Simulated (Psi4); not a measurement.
# Ge2SiH8 (SMILES [GeH3][SiH2][GeH3]), step by step

We compute a geometry optimisation (singlet Ge2SiH8, B3LYP/def2-SVPD), then the energy (doublet [Ge2SiH8]+, UB3LYP/def2-SVPD), then a structure relaxation (doublet [Ge2SiH8]+, UB3LYP/def2-SVPD), then the energy (doublet [Ge2SiH8]−, UB3LYP/def2-SVPD), then a structure relaxation (doublet [Ge2SiH8]−, UB3LYP/def2-SVPD) of Ge2H8Si. 

The results are computed with Psi4 1.11.

### 1 The structure to begin with

The species is Ge2SiH8 (11 atoms), meant as a singlet with charge 0. SMILES: `[GeH3][SiH2][GeH3]`. Geometry: relaxed at PBE0-D4/def2-TZVP. The run starts from this shape.

Bond lengths: Ge1–Si2 2.379 Å, Si2–Ge3 2.379 Å, Ge1–H4 1.538 Å, Ge1–H5 1.538 Å, Ge1–H6 1.538 Å, Si2–H7 1.489 Å, Si2–H8 1.489 Å, Ge3–H9 1.538 Å, Ge3–H10 1.538 Å, Ge3–H11 1.538 Å. Some angles: Ge1–Si2–Ge3 110.5°, Ge1–Si2–H7 109.5°, Ge1–Si2–H8 109.5°, Ge3–Si2–H7 109.5°, Ge3–Si2–H8 109.5°, Si2–Ge1–H4 111.3°, Si2–Ge1–H5 110.1°, Si2–Ge1–H6 110.1°, Si2–Ge3–H9 110.1°, Si2–Ge3–H10 110.1°.

### 2 A geometry optimisation at B3LYP/def2-SVPD (density fitting) (run 1)

Input file job.inp:

```
memory 1.6 GB

molecule {
  0 1
  Ge
  Si 1 2.378643
  Ge 2 2.378675 1 110.50245
  H 1 1.538066 2 111.3477 3 -179.96482
  H 1 1.538065 4 108.48519 2 121.30543
  H 1 1.538097 5 108.26156 4 -117.53456
  H 2 1.488902 1 109.52413 5 -61.07168
  H 2 1.488879 7 108.20212 1 119.33434
  H 3 1.53807 2 110.09101 8 -61.05977
  H 3 1.538099 9 108.25553 2 120.3887
  H 3 1.537946 9 108.4871 10 117.53623
  symmetry c1
}

set reference rks

energy_value, wavefunction = opt('b3lyp/def2-SVPD', return_wfn=True)
print_variables()
```

On the command line:

```
$ psi4 job.inp job.out -n 1
```

job.out:

```text
[...]
  Running in c1 symmetry.
[...]
  Nuclear repulsion =  475.364161022823737
[...]
  Multiplicity = 1
[...]
  Nalpha       = 43
  Nbeta        = 43
[...]
    Number of basis functions: 164
[...]
   @DF-RKS iter   1: -4444.74380615442351   -3.49921e+00   2.14299e-02 DIIS/ADIIS
[...]
   @DF-RKS iter   6: -4447.80585203761984   -4.54747e-12   5.46638e-09 DIIS
[...]
  @DF-RKS Final Energy: -4447.80585203761984
   => Energetics <=
    Nuclear Repulsion Energy =            469.6819216174475855
    One-Electron Energy =               -7131.8526506184607570
    Two-Electron Energy =                2360.8204795391502557
    DFT Exchange-Correlation Energy =    -146.4556025757568420
    Empirical Dispersion Energy =           0.0000000000000000
    VV10 Nonlocal Energy =                  0.0000000000000000
    Total Energy =                      -4447.8058520376198430
[...]
 Multipole Moments:
 ------------------------------------------------------------------------------------
     Multipole            Electronic (a.u.)      Nuclear  (a.u.)        Total (a.u.)
 ------------------------------------------------------------------------------------
 L = 1.  Multiply by 2.5417464519 to convert [e a0] to [Debye]
 Dipole X            :          0.0000190           -0.0000154            0.0000037
 Dipole Y            :         -4.0214137            4.0756987            0.0542851
 Dipole Z            :         -2.7037321            2.7402270            0.0364950
 Magnitude           :                                                    0.0654121
[...]
  -Total Gradient:
     Atom            X                  Y                   Z
    ------   -----------------  -----------------  -----------------
       1        0.000000722062    -0.000011701742    -0.000060422616
       2        0.000000030833     0.000089342707     0.000060968416
       3       -0.000000309530    -0.000060614331     0.000010697740
       4       -0.000000223685    -0.000024656826     0.000001842390
       5        0.000014805401     0.000018959209     0.000013587833
       6       -0.000015084046     0.000018773392     0.000013411605
       7        0.000035670679    -0.000021811092    -0.000014751265
       8       -0.000035789061    -0.000021790963    -0.000014891073
       9       -0.000014679069     0.000020071405     0.000013106070
      10        0.000014756942     0.000019887148     0.000013033128
      11        0.000000101245    -0.000007817701    -0.000024047556
[...]
    Final optimized geometry and variables:
    Molecular point group: c1
    Full point group: C1
    Geometry (in Angstrom), charge = 0, multiplicity = 1:
    GE
    SI            1    2.402618
    GE            2    2.402616      1  112.171976
    H             1    1.542555      2  111.009092      3 -179.997489
    H             1    1.542360      4  108.223161      2  121.543430
    H             1    1.542359      5  108.092739      4 -116.995992
    H             2    1.493942      1  109.169143      5  -61.277170
    H             2    1.493942      7  107.896127      1  118.526911
    H             3    1.542359      2  110.595389      8  -61.277112
    H             3    1.542359      9  108.093723      2  121.206418
    H             3    1.542554      9  108.222736     10  116.995500
[...]
```

The script printed:

```text
Optimizer: Optimization complete!
```

Run time: 55 s. Hardware: 1 thread of Intel Xeon 6975P-C (Granite Rapids), shared host; peak memory 1.4 GiB.

The path in brief:

```tsv
step	energy from the first frame kept (eV)	largest force (eV/Å)
0	0.0000	0.1239
1	-0.0083	0.0271
2	-0.0086	0.0104
3	-0.0088	0.0164
4	-0.0089	0.0056
```

After the run. Bond lengths: Ge1–Si2 2.403 Å, Si2–Ge3 2.403 Å, Ge1–H4 1.543 Å, Ge1–H5 1.542 Å, Ge1–H6 1.542 Å, Si2–H7 1.494 Å, Si2–H8 1.494 Å, Ge3–H9 1.542 Å, Ge3–H10 1.542 Å, Ge3–H11 1.543 Å. Some angles: Ge1–Si2–Ge3 112.2°, Ge1–Si2–H7 109.2°, Ge1–Si2–H8 109.2°, Ge3–Si2–H7 109.2°, Ge3–Si2–H8 109.2°, Si2–Ge1–H4 111.0°, Si2–Ge1–H5 110.6°, Si2–Ge1–H6 110.6°, Si2–Ge3–H9 110.6°, Si2–Ge3–H10 110.6°.

### 3 The doublet cation: a single-point energy at UB3LYP/def2-SVPD (density fitting) (run 2)

Input file calc.inp:

```
memory 1600 mb

molecule mol {
  1 2
  Ge    -2.51428817     2.59053862    -1.23510610
  Si    -0.80689038    -1.56906039    -0.60521125
  Ge     3.11768717    -1.48293234     1.67611904
  H     -5.03034512     2.47625932    -2.70263906
  H     -0.65143962     4.24527163    -2.74731408
  H     -3.01032616     3.89365029     1.32437487
  H     -0.39290430    -2.79121619    -3.11620373
  H     -2.67505473    -3.13152563     0.82264691
  H      2.75061354    -0.27343203     4.30242262
  H      5.10970039     0.07853324     0.23084705
  H      4.16755097    -4.17627017     2.05159629
  units bohr
  symmetry c1
}

set {
  basis     def2-SVPD
  reference uks
}

e_tot, wfn = energy('b3lyp', return_wfn=True)
print_variables()
```

On the command line:

```
$ psi4 -i calc.inp -o calc.out -n 1
```

calc.out:

```text
[...]
  Running in c1 symmetry.
[...]
  Nuclear repulsion =  469.681932117104623
[...]
  Multiplicity = 2
[...]
  Nalpha       = 43
  Nbeta        = 42
[...]
    Number of basis functions: 164
[...]
   @DF-UKS iter   1: -4444.30232207817062   -3.10764e+00   2.14280e-02 DIIS/ADIIS
[...]
   @DF-UKS iter  10: -4447.44797832374024   -4.61194e-07   8.77466e-07 DIIS
[...]
   @S^2 Observed:                7.550170409E-01
[...]
    Orbital Energies [Eh]
    ---------------------
    Alpha Occupied:
       1A   -398.910227     2A   -398.910216     3A    -66.348870
       4A    -49.975672     5A    -49.975661     6A    -44.511352
       7A    -44.511325     8A    -44.509185     9A    -44.509178
      10A    -44.509027    11A    -44.509020    12A     -6.422690
      13A     -6.422683    14A     -5.516354    15A     -4.600737
      16A     -4.600731    17A     -4.593892    18A     -4.593887
      19A     -4.593411    20A     -4.593407    21A     -3.883604
      22A     -3.875740    23A     -3.875145    24A     -1.422050
      25A     -1.421948    26A     -1.420167    27A     -1.420093
      28A     -1.419214    29A     -1.419199    30A     -1.414195
      31A     -1.414183    32A     -1.413846    33A     -1.413841
      34A     -0.802466    35A     -0.755512    36A     -0.693063
[...]
  @DF-UKS Final Energy: -4447.44797832374024
   => Energetics <=
    Nuclear Repulsion Energy =            469.6819321171046226
    One-Electron Energy =               -7114.1836845071793505
    Two-Electron Energy =                2343.2730232056278510
    DFT Exchange-Correlation Energy =    -146.2192491392933107
    Empirical Dispersion Energy =           0.0000000000000000
    VV10 Nonlocal Energy =                  0.0000000000000000
    Total Energy =                      -4447.4479783237411539
[...]
 Multipole Moments:
 ------------------------------------------------------------------------------------
     Multipole            Electronic (a.u.)      Nuclear  (a.u.)        Total (a.u.)
 ------------------------------------------------------------------------------------
 L = 1.  Multiply by 2.5417464519 to convert [e a0] to [Debye]
 Dipole X            :          1.9432556           -2.1492096           -0.2059539
 Dipole Y            :          3.7212306           -4.1156288           -0.3943982
 Dipole Z            :          1.4474359           -1.6008357           -0.1533998
 Magnitude           :                                                    0.4706362
[...]
```

Wall time 19 s (1 thread of Intel Xeon 6975P-C (Granite Rapids), shared host); peak memory 1.3 GiB.

### 4 The doublet cation: a structure relaxation at UB3LYP/def2-SVPD (density fitting) (run 3)

Input file calc.dat:

```
memory 1600 mb

molecule {
  1 2
  Ge    -2.51428817     2.59053862    -1.23510610
  Si    -0.80689038    -1.56906039    -0.60521125
  Ge     3.11768717    -1.48293234     1.67611904
  H     -5.03034512     2.47625932    -2.70263906
  H     -0.65143962     4.24527163    -2.74731408
  H     -3.01032616     3.89365029     1.32437487
  H     -0.39290430    -2.79121619    -3.11620373
  H     -2.67505473    -3.13152563     0.82264691
  H      2.75061354    -0.27343203     4.30242262
  H      5.10970039     0.07853324     0.23084705
  H      4.16755097    -4.17627017     2.05159629
  units bohr
  symmetry c1
}

set reference uks
set geom_maxiter 50

e, wfn = optimize('b3lyp/def2-SVPD', return_wfn=True)
```

On the command line:

```
$ psi4 -i calc.dat -o calc.out -n 1
```

calc.out:

```text
[...]
  Running in c1 symmetry.
[...]
  Nuclear repulsion =  469.681932117104623
[...]
  Multiplicity = 2
[...]
  Nalpha       = 43
  Nbeta        = 42
[...]
    Number of basis functions: 164
[...]
   @DF-UKS iter   1: -4444.30232207817062   -3.10764e+00   2.14280e-02 DIIS/ADIIS
[...]
   @DF-UKS iter   7: -4447.47402959581996   -4.54747e-12   3.59725e-09 DIIS
[...]
   @S^2 Observed:                7.538598223E-01
[...]
  @DF-UKS Final Energy: -4447.47402959581996
   => Energetics <=
    Nuclear Repulsion Energy =            474.8497634019383895
    One-Electron Energy =               -7124.9928829537620913
    Two-Electron Energy =                2348.8767800119153435
    DFT Exchange-Correlation Energy =    -146.2076900559119110
    Empirical Dispersion Energy =           0.0000000000000000
    VV10 Nonlocal Energy =                  0.0000000000000000
    Total Energy =                      -4447.4740295958208662
[...]
 Multipole Moments:
 ------------------------------------------------------------------------------------
     Multipole            Electronic (a.u.)      Nuclear  (a.u.)        Total (a.u.)
 ------------------------------------------------------------------------------------
 L = 1.  Multiply by 2.5417464519 to convert [e a0] to [Debye]
 Dipole X            :          2.9000141           -3.0943825           -0.1943684
 Dipole Y            :          5.5532622           -5.9254530           -0.3721909
 Dipole Z            :          2.1600194           -2.3047902           -0.1447709
 Magnitude           :                                                    0.4441438
[...]
  -Total Gradient:
     Atom            X                  Y                   Z
    ------   -----------------  -----------------  -----------------
       1        0.000015209790    -0.000048683346     0.000004598039
       2        0.000035690889     0.000068248483     0.000026575758
       3       -0.000043809406    -0.000006028754    -0.000025894586
       4        0.000002001187     0.000003698960     0.000001487355
       5        0.000001037135     0.000005676383     0.000001091411
       6        0.000001032168     0.000005693105     0.000001084183
       7       -0.000008547638    -0.000009292195     0.000003470135
       8       -0.000000571023    -0.000008118476    -0.000010259734
       9        0.000003837071     0.000003650024     0.000002539085
      10        0.000003847354     0.000003650132     0.000002548063
      11        0.000001907514     0.000003784509     0.000001425968
[...]
    Final optimized geometry and variables:
    Molecular point group: c1
    Full point group: C1
    Geometry (in Bohr), charge = 1, multiplicity = 2:
    GE          -2.330689412339     2.319064703075    -1.150033952224
    SI          -1.217864326345    -2.332098387361    -0.907102460131
    GE           2.810814342368    -1.399669666528     1.507645626824
    H           -4.803776528479     1.863583196843    -2.622213090705
    H           -0.226846584077     3.605206652796    -2.652850961959
    H           -2.670769356451     3.240816206012     1.565383880682
    H           -0.724514916702    -3.452638465729    -3.429461851445
    H           -3.063711090043    -3.801447814556     0.607876926175
    H            2.027378374262    -0.157356091701     3.993940055483
    H            4.471366560981     0.207157494525    -0.224245631437
    H            3.582593861542    -4.202037956839     1.712641298318
[...]
```

Standard output:

```text
Optimizer: Optimization complete!
```

Wall time 2.7 min (1 thread of Intel Xeon 6975P-C (Granite Rapids), shared host); peak memory 1.4 GiB.

Step by step:

```tsv
step	energy from the first frame kept (eV)	largest force (eV/Å)
0	0.0000	2.5041
1	-0.4968	1.2250
2	-0.6942	0.3103
3	-0.7026	0.1387
4	-0.7077	0.0436
5	-0.7084	0.0399
6	-0.7088	0.0145
7	-0.7089	0.0098
8	-0.7089	0.0042
```

After the run. Bond lengths: Ge1–Si2 2.534 Å, Si2–Ge3 2.534 Å, Ge1–H4 1.542 Å, Ge1–H5 1.528 Å, Ge1–H6 1.528 Å, Si2–H7 1.484 Å, Si2–H8 1.484 Å, Ge3–H9 1.528 Å, Ge3–H10 1.528 Å, Ge3–H11 1.542 Å. Some angles: Ge1–Si2–Ge3 91.8°, Ge1–Si2–H7 112.5°, Ge1–Si2–H8 112.5°, Ge3–Si2–H7 112.5°, Ge3–Si2–H8 112.5°, Si2–Ge1–H4 94.1°, Si2–Ge1–H5 106.8°, Si2–Ge1–H6 106.8°, Si2–Ge3–H9 106.8°, Si2–Ge3–H10 106.8°.

(Part 1 of 2 ends here.)
